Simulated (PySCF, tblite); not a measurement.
# C3H10AlFS2: geometry, infrared bands and NMR shifts

Wanted: the infrared bands and NMR shifts of C3H10AlFS2 (`CSC[S@+]([AlH3-])CF`), by calculation.

Computed with tblite 0.8.0 and PySCF 2.14.0, with density-fitted response routines of our own, on a single molecule in the gas phase. Atoms are numbered from 0 throughout.

**1. Starting geometry**

17 atoms, charge 0, multiplicity 1; geometry from: force field or distance geometry start.

Bonds of the start (Å): C0–S1 1.83, S1–C2 1.81, C2–S3 1.78, S3–Al4 2.23, S3–C5 1.77, C5–F6 1.39, C0–H7 1.11, C0–H8 1.09, C0–H9 1.11, C2–H10 1.12, C2–H11 1.10, Al4–H12 1.60, Al4–H13 1.60, Al4–H14 1.57, C5–H15 1.08, C5–H16 1.10.

**2. Geometry optimisation with GFN2-xTB**

Job settings and geometry (Å):

```
{"job": {"kind": "relax", "xc": "GFN2-xTB", "basis": "xTB"}, "charge": 0, "multiplicity": 1}
C      3.374300     0.404700     0.404600
S      1.703800     0.799100     1.046900
C      0.594900    -0.412300     0.297900
S     -1.065600    -0.102500     0.863500
Al    -2.471200    -1.578600    -0.042200
C     -1.584600     1.561100     0.577300
F     -0.688900     2.378800     1.262200
H      3.851500    -0.420400     0.967900
H      3.999200     1.291400     0.497100
H      3.279000     0.106700    -0.657900
H      0.660800    -0.322400    -0.818200
H      0.829900    -1.442000     0.622300
H     -3.317200    -0.856400    -1.190900
H     -3.472500    -2.166400     1.058100
H     -1.643700    -2.732200    -0.723800
H     -1.445000     1.789500    -0.472900
H     -2.611800     1.714000     0.947600
```

The run is started by

```
$ OMP_NUM_THREADS=1 python probes_run.py task.json out
```

This one command runs all jobs of the session in turn.

Output:

```text
step      E/eV     max force
  0    -646.61830    3.802
  1    -646.99041    2.782
  2    -647.33778    1.137
  3    -647.44132    0.716
  4    -647.49776    0.424
  5    -647.52125    0.374
  6    -647.53762    0.297
  7    -647.54817    0.259
  8    -647.55634    0.279
  9    -647.56312    0.230
 10    -647.56961    0.226
 11    -647.57641    0.312
 12    -647.58623    0.422
 13    -647.60152    0.490
 14    -647.62166    0.428
 15    -647.64292    0.360
 16    -647.66070    0.284
 17    -647.67389    0.260
 18    -647.68820    0.319
 19    -647.70010    0.275
 20    -647.70686    0.184
 21    -647.71146    0.159
 22    -647.71511    0.196
 23    -647.71965    0.222
 24    -647.72510    0.222
 25    -647.73003    0.229
 26    -647.73348    0.160
 27    -647.73599    0.152
 28    -647.73883    0.148
 29    -647.74346    0.230
 30    -647.75036    0.323
 31    -647.75799    0.292
 32    -647.76423    0.188
 33    -647.76905    0.157
 34    -647.77260    0.174
 35    -647.77554    0.205
 36    -647.77856    0.120
 37    -647.78120    0.111
 38    -647.78344    0.126
 39    -647.78672    0.182
 40    -647.78980    0.156
 41    -647.79217    0.098
 42    -647.79383    0.098
 43    -647.79528    0.106
 44    -647.79731    0.119
 45    -647.80023    0.131
 46    -647.80359    0.146
 47    -647.80692    0.155
 48    -647.81029    0.128
 49    -647.81362    0.117
 50    -647.81648    0.123
 51    -647.81855    0.104
 52    -647.82001    0.105
 53    -647.82117    0.105
 54    -647.82257    0.110
 55    -647.82498    0.116
 56    -647.82877    0.156
 57    -647.83329    0.158
 58    -647.83711    0.170
 59    -647.84002    0.176
 60    -647.84324    0.141
 61    -647.84729    0.125
 62    -647.85145    0.149
 63    -647.85594    0.138
 64    -647.85932    0.118
 65    -647.86221    0.111
 66    -647.86459    0.126
 67    -647.86689    0.130
 68    -647.86877    0.109
 69    -647.86995    0.074
 70    -647.87074    0.065
 71    -647.87140    0.056
 72    -647.87207    0.050
 73    -647.87290    0.075
 74    -647.87371    0.092
 75    -647.87464    0.093
 76    -647.87570    0.074
 77    -647.87673    0.071
 78    -647.87751    0.060
 79    -647.87812    0.054
 80    -647.87872    0.052
 81    -647.87933    0.057
 82    -647.87984    0.057
 83    -647.88021    0.052
 84    -647.88058    0.048
 85    -647.88108    0.055
 86    -647.88166    0.054
 87    -647.88212    0.044
 88    -647.88245    0.048
 89    -647.88283    0.058
 90    -647.88353    0.082
 91    -647.88484    0.113
 92    -647.88690    0.120
 93    -647.88913    0.121
 94    -647.89081    0.086
 95    -647.89201    0.072
 96    -647.89307    0.090
 97    -647.89389    0.098
 98    -647.89484    0.088
 99    -647.89539    0.044
100    -647.89576    0.037
101    -647.89597    0.035
102    -647.89625    0.032
103    -647.89643    0.026
104    -647.89659    0.026
105    -647.89674    0.031
106    -647.89693    0.039
107    -647.89721    0.039
108    -647.89767    0.049
109    -647.89827    0.062
110    -647.89889    0.062
111    -647.89940    0.058
112    -647.89989    0.058
113    -647.90056    0.073
114    -647.90152    0.075
115    -647.90253    0.067
116    -647.90288    0.126
117    -647.90387    0.087
118    -647.90462    0.074
119    -647.90765    0.146
120    -647.90848    0.123
121    -647.90971    0.088
122    -647.91046    0.139
123    -647.91187    0.067
124    -647.91320    0.059
125    -647.91638    0.123
126    -647.91799    0.104
127    -647.91907    0.070
128    -647.92013    0.043
129    -647.92064    0.090
130    -647.92126    0.078
131    -647.92184    0.074
132    -647.92318    0.098
133    -647.92407    0.113
134    -647.92586    0.087
135    -647.92733    0.097
136    -647.92863    0.086
137    -647.93002    0.091
138    -647.93166    0.191
139    -647.93098    0.373
140    -647.93765    0.195
141    -647.94042    0.162
142    -647.94647    0.162
143    -647.94537    0.514
144    -647.95443    0.131
145    -647.95714    0.130
146    -647.96290    0.182
147    -647.96668    0.148
148    -647.97209    0.118
149    -647.97404    0.158
150    -647.97681    0.210
151    -647.98250    0.196
152    -647.98922    0.395
153    -647.99746    0.334
154    -648.00370    0.171
155    -648.00815    0.417
156    -648.01667    0.139
157    -648.02100    0.135
158    -648.02778    0.214
159    -648.03112    0.142
160    -648.03381    0.226
161    -648.03674    0.197
162    -648.03828    0.147
163    -648.03956    0.111
164    -648.04106    0.098
165    -648.04214    0.101
166    -648.04387    0.076
167    -648.04490    0.083
168    -648.04580    0.085
169    -648.04693    0.094
170    -648.04834    0.077
171    -648.04990    0.086
172    -648.05161    0.098
173    -648.05354    0.089
174    -648.05575    0.112
175    -648.05816    0.117
176    -648.06071    0.124
177    -648.06327    0.149
178    -648.06568    0.115
179    -648.06567    0.264
180    -648.06909    0.138
181    -648.07042    0.100
182    -648.07350    0.118
183    -648.07444    0.084
184    -648.07622    0.095
185    -648.07692    0.072
186    -648.07748    0.066
187    -648.07792    0.036
188    -648.07823    0.027
189    -648.07847    0.032
190    -648.07857    0.040
191    -648.07874    0.033
192    -648.07890    0.028
193    -648.07908    0.028
194    -648.07925    0.026
195    -648.07940    0.022
196    -648.07950    0.025
197    -648.07955    0.015
198    -648.07959    0.014
199    -648.07961    0.013
200    -648.07965    0.012
201    -648.07969    0.017
202    -648.07974    0.023
203    -648.07983    0.030
204    -648.08001    0.033
205    -648.08030    0.038
206    -648.08069    0.043
207    -648.08108    0.033
208    -648.08139    0.046
209    -648.08171    0.055
210    -648.08214    0.056
211    -648.08269    0.056
212    -648.08321    0.049
213    -648.08356    0.041
214    -648.08376    0.035
215    -648.08391    0.024
216    -648.08403    0.031
217    -648.08414    0.026
218    -648.08423    0.029
219    -648.08433    0.024
220    -648.08441    0.017
221    -648.08445    0.016
222    -648.08447    0.011
223    -648.08448    0.009
```

The steps of the relaxation: (not every step is listed)

```
step  energy from step 0 (eV)  largest force (eV/Å)
   0                   0.0000                3.8019
   1                  -0.3721                2.7816
   2                  -0.7195                1.1367
   3                  -0.8230                0.7165
   4                  -0.8795                0.4243
   5                  -0.9030                0.3736
   6                  -0.9193                0.2967
   7                  -0.9299                0.2586
   8                  -0.9380                0.2785
  29                  -1.1252                0.2303
  50                  -1.1982                0.1228
  71                  -1.2531                0.0563
  92                  -1.2686                0.1195
 113                  -1.2823                0.0728
 134                  -1.3076                0.0866
 155                  -1.3899                0.4173
 176                  -1.4424                0.1237
 197                  -1.4613                0.0151
 218                  -1.4659                0.0287
 219                  -1.4660                0.0244
 220                  -1.4661                0.0175
 221                  -1.4661                0.0162
 222                  -1.4662                0.0109
 223                  -1.4662                0.0086
```

Distances of close pairs at the start and the end, largest changes first:

```
   bond  before (Å)  after (Å)  change (Å)
 S3–Al4       2.230      2.446      +0.216
  C2–S3       1.781      1.843      +0.062
  S3–C5       1.766      1.818      +0.052
  C5–F6       1.393      1.355      -0.038
Al4–H13       1.600      1.565      -0.035
 C2–H10       1.122      1.094      -0.028
  C0–H9       1.108      1.086      -0.022
  C0–H7       1.107      1.086      -0.021
```

The final coordinates are the input of the step that follows.

**3. Vibrational analysis with GFN2-xTB**

Job settings and geometry (Å):

```
{"job": {"kind": "ir", "xc": "GFN2-xTB", "basis": "xTB"}, "charge": 0, "multiplicity": 1}
C      2.735987     0.664152     0.591768
S      1.612369     0.680681    -0.830160
C      0.592812    -0.737006    -0.410951
S     -0.439745    -0.519533     1.100062
Al    -2.423118    -1.342102    -0.072014
C     -1.076930     1.168257     0.877599
F     -0.587284     1.978697     1.846375
H      2.151930     0.734819     1.504929
H      3.380164     1.530699     0.490393
H      3.326079    -0.247263     0.576105
H     -0.068053    -0.937011    -1.259685
H      1.217587    -1.602658    -0.200548
H     -2.355810    -0.252422    -1.211991
H     -3.383489    -1.076921     1.134657
H     -1.779025    -2.738017    -0.371625
H     -0.739275     1.556773    -0.087965
H     -2.171196     1.150886     0.962601
```

Output:

```text
mode    cm-1     km/mol
  1      38.0      1.74
  2      55.0      4.60
  3      79.6      0.66
  4     105.4      3.28
  5     137.6      3.39
  6     141.0      0.73
  7     182.6     10.94
  8     244.6      2.61
  9     267.9      3.32
 10     280.1      0.40
 11     321.4      2.37
 12     361.1      9.61
 13     474.2      4.25
 14     504.3     12.42
 15     627.9     37.25
 16     688.6     24.33
 17     712.5     11.98
 18     737.0      3.16
 19     757.0    199.47
 20     778.9    625.71
 21     779.1    306.16
 22     794.7     19.02
 23     876.3      2.50
 24     954.1      2.10
 25     955.3     12.40
 26    1049.0    123.33
 27    1086.8      3.92
 28    1162.2     21.34
 29    1186.3      2.08
 30    1239.9      7.60
 31    1318.5      0.38
 32    1354.4      9.67
 33    1363.3      2.07
 34    1435.9      9.04
 35    1440.4      8.70
 36    1630.9    207.22
 37    1681.9    142.48
 38    1704.2    334.41
 39    2887.7      8.05
 40    2913.3      1.54
 41    2936.5      5.94
 42    2996.0      0.16
 43    3030.4      1.88
 44    3038.1      4.50
 45    3071.1      0.71
```

The strongest bands and the atoms that carry them (share of the mass-weighted mode):

```
cm⁻¹  km/mol                         atoms
 628    37.2              C2 62 %, S3 27 %
 757   199.5            H14 47 %, H13 45 %
 779   625.7  H12 45 %, H14 23 %, H13 21 %
 779   306.2  H12 55 %, H13 16 %, H14 15 %
1049   123.3              C5 56 %, F6 40 %
1631   207.2                      H12 96 %
1682   142.5            H14 62 %, H13 36 %
1704   334.4            H13 61 %, H14 34 %
```

**4. Nuclear shieldings: PBE0/pcSseg-1**

Same as in step 3 but for these lines:

```diff
@@ -1,2 +1,2 @@
-{"job": {"kind": "ir", "xc": "GFN2-xTB", "basis": "xTB"}, "charge": 0, "multiplicity": 1}
+{"job": {"kind": "nmr", "xc": "PBE0", "basis": "pcSseg-1"}, "charge": 0, "multiplicity": 1}
 C      2.735987     0.664152     0.591768
```

Level: GIAO PBE0/pcSseg-1 NMR shielding, non-relativistic, gas phase.

Output:

```text
coarse grid: 15416 points
cycle   1  E = -1258.1474123362  dE =  4.865e-01  |g| = 4.929e-01  |ddm| = 3.626e+00
cycle   2  E = -1258.1192353862  dE =  2.818e-02  |g| = 6.798e-01  |ddm| = 7.910e-01
cycle   3  E = -1258.1950852034  dE = -7.585e-02  |g| = 5.706e-02  |ddm| = 4.439e-01
cycle   4  E = -1258.1956807283  dE = -5.955e-04  |g| = 1.629e-02  |ddm| = 6.389e-02
cycle   5  E = -1258.1957390996  dE = -5.837e-05  |g| = 5.152e-03  |ddm| = 2.221e-02
cycle   6  E = -1258.1957455596  dE = -6.460e-06  |g| = 1.601e-03  |ddm| = 6.812e-03
final grid: 134336 points
cycle   7  E = -1258.2484757958  dE = -2.850e-05  |g| = 1.063e-02  |ddm| = 2.839e-02
cycle   8  E = -1258.2484562011  dE =  1.959e-05  |g| = 1.398e-02  |ddm| = 1.914e-02
cycle   9  E = -1258.2485018691  dE = -4.567e-05  |g| = 9.817e-04  |ddm| = 1.132e-02
cycle  10  E = -1258.2485020913  dE = -2.222e-07  |g| = 2.582e-04  |ddm| = 1.182e-03
cycle  11  E = -1258.2485021078  dE = -1.655e-08  |g| = 6.285e-05  |ddm| = 2.914e-04
cycle  12  E = -1258.2485021088  dE = -9.513e-10  |g| = 1.804e-05  |ddm| = 7.694e-05
converged SCF energy = -1258.2485021088

GIAO shielding tensors (ppm)
atom      isotropic    diamagn.    paramagn.     s11        s22        s33       span
  0 C      167.818     252.044     -84.226    150.095    165.574    187.785     37.691
  1 S      550.149    1057.394    -507.245    411.737    473.767    764.942    353.206
  2 C      128.963     254.894    -125.931     91.168    140.036    155.686     64.518
  3 S      533.560    1058.747    -525.187    379.491    465.155    756.035    376.544
  4 Al     418.521     794.921    -376.400    399.517    415.379    440.668     41.150
  5 C       92.629     247.217    -154.588     46.324     83.603    147.958    101.634
  6 F      373.296     470.643     -97.347    309.477    346.697    463.714    154.237
  7 H       29.091      31.102      -2.011     22.934     30.275     34.063     11.129
  8 H       29.801      28.763       1.038     24.713     26.093     38.597     13.884
  9 H       29.613      29.523       0.090     24.459     26.725     37.655     13.196
 10 H       27.938      31.864      -3.925     20.280     28.728     34.806     14.526
 11 H       27.698      32.320      -4.622     21.407     27.484     34.202     12.795
 12 H       28.302      30.105      -1.803     24.563     28.552     31.791      7.229
 13 H       27.468      29.354      -1.885     23.493     25.961     32.952      9.459
 14 H       27.745      29.433      -1.687     23.797     26.706     32.734      8.937
 15 H       25.353      29.958      -4.605     23.623     25.665     26.770      3.147
 16 H       25.781      29.452      -3.671     19.297     28.288     29.760     10.463
```

Run time: 63 s. Hardware: 1 thread of Intel Xeon at 2.70GHz, shared host; peak memory 0.85 GiB.

The references, computed at this level on geometries of the same kind, shield at (ppm): 1H TMS 31.72, 13C TMS 186.9, 19F CFCl3 170.9, 33S CS2 504, 27Al AlH4- 490.0. Their shielding less the atom's gives the shift. The references are single molecules in the gas phase, so shifts against H2O, NH3, PH3, H3PO4 or CFCl3 are not on the usual liquid scales and can be off by tens of ppm. Shifts against hydride references such as AlH4− lie on their own scale. Atoms listed in one row are averaged.

```
        atoms                               environment  σ (ppm)  δ (ppm)
           C5                 sp3 CH2 bonded to F and S     92.6     94.3
           C2                     sp3 CH2 bonded to 2 S    129.0     58.0
           C0                 methyl carbon bonded to S    167.8     19.1
          H15  hydrogen on an sp3 CH2 bonded to F and S    25.35     6.36
          H16  hydrogen on an sp3 CH2 bonded to F and S    25.78     5.94
          H11      hydrogen on an sp3 CH2 bonded to 2 S    27.70     4.02
H12, H13, H14      hydrogen on an aluminium bonded to S    27.84     3.88
          H10      hydrogen on an sp3 CH2 bonded to 2 S    27.94     3.78
   H7, H8, H9   hydrogen on a methyl carbon bonded to S    29.50     2.22
           S3                  sulfur bonded to 2 C, Al      534      -30
           S1                            sulfide sulfur      550      -46
          Al4                aluminium bonded to S, 3 H    418.5     71.4
           F6                 fluorine on an sp3 carbon    373.3   -202.3
```

Charges from the same density, by scheme (e):

```
atoms  Mulliken    IAO  Hirshfeld  ESP fit
   C0     -0.38  -0.51      -0.12    -0.42
   S1     -0.02   0.14       0.04    -0.09
   C2     -0.42  -0.43      -0.06    -0.39
   S3     -0.05   0.25       0.15    -0.04
  Al4      0.57   0.36       0.28     0.71
   C5      0.08  -0.04       0.03     0.24
   F6     -0.31  -0.30      -0.11    -0.23
```

Mayer bond orders: C0–S1 0.98, S1–C2 1.03, C2–S3 0.91, S3–Al4 0.33, S3–C5 0.95, C5–F6 0.90.

**5. Results**

| quantity | value |
| --- | --- |
| strongest single infrared mode (GFN2-xTB) | 779 cm⁻¹, 626 km/mol |
| zero-point energy (GFN2-xTB) | 72.0 kcal/mol |
| 13C shifts against TMS (PBE0/pcSseg-1) | 94.3, 58.0, 19.1 ppm |
| 1H shifts against TMS (PBE0/pcSseg-1, means over atoms taken as alike) | 6.36, 5.94, 4.02, 3.88, 3.78, 2.22 ppm |
| 33S shifts against CS2 (PBE0/pcSseg-1) | -30, -46 ppm |
| 27Al shifts against AlH4- (PBE0/pcSseg-1) | 71.4 ppm |
| 19F shifts against CFCl3 (PBE0/pcSseg-1) | -202.3 ppm |

**Reading.** Over 223 steps the energy fell by 1.466 eV; of the close pairs, S3–Al4 changed most, 2.230 to 2.446 Å. All 45 modes are real, so the xTB geometry is a minimum. GFN2-xTB is a fitted tight-binding method: band positions and strengths are rough. Its intensities can rank the bands wrongly. C5 (sp3 CH2 bonded to F and S) lies farthest downfield among carbon, at 94.3 ppm; pulled downfield by the heteroatom. At PBE0/pcSseg-1: The widest tensor belongs to S3: span 377 ppm, with a paramagnetic part of -525 ppm.
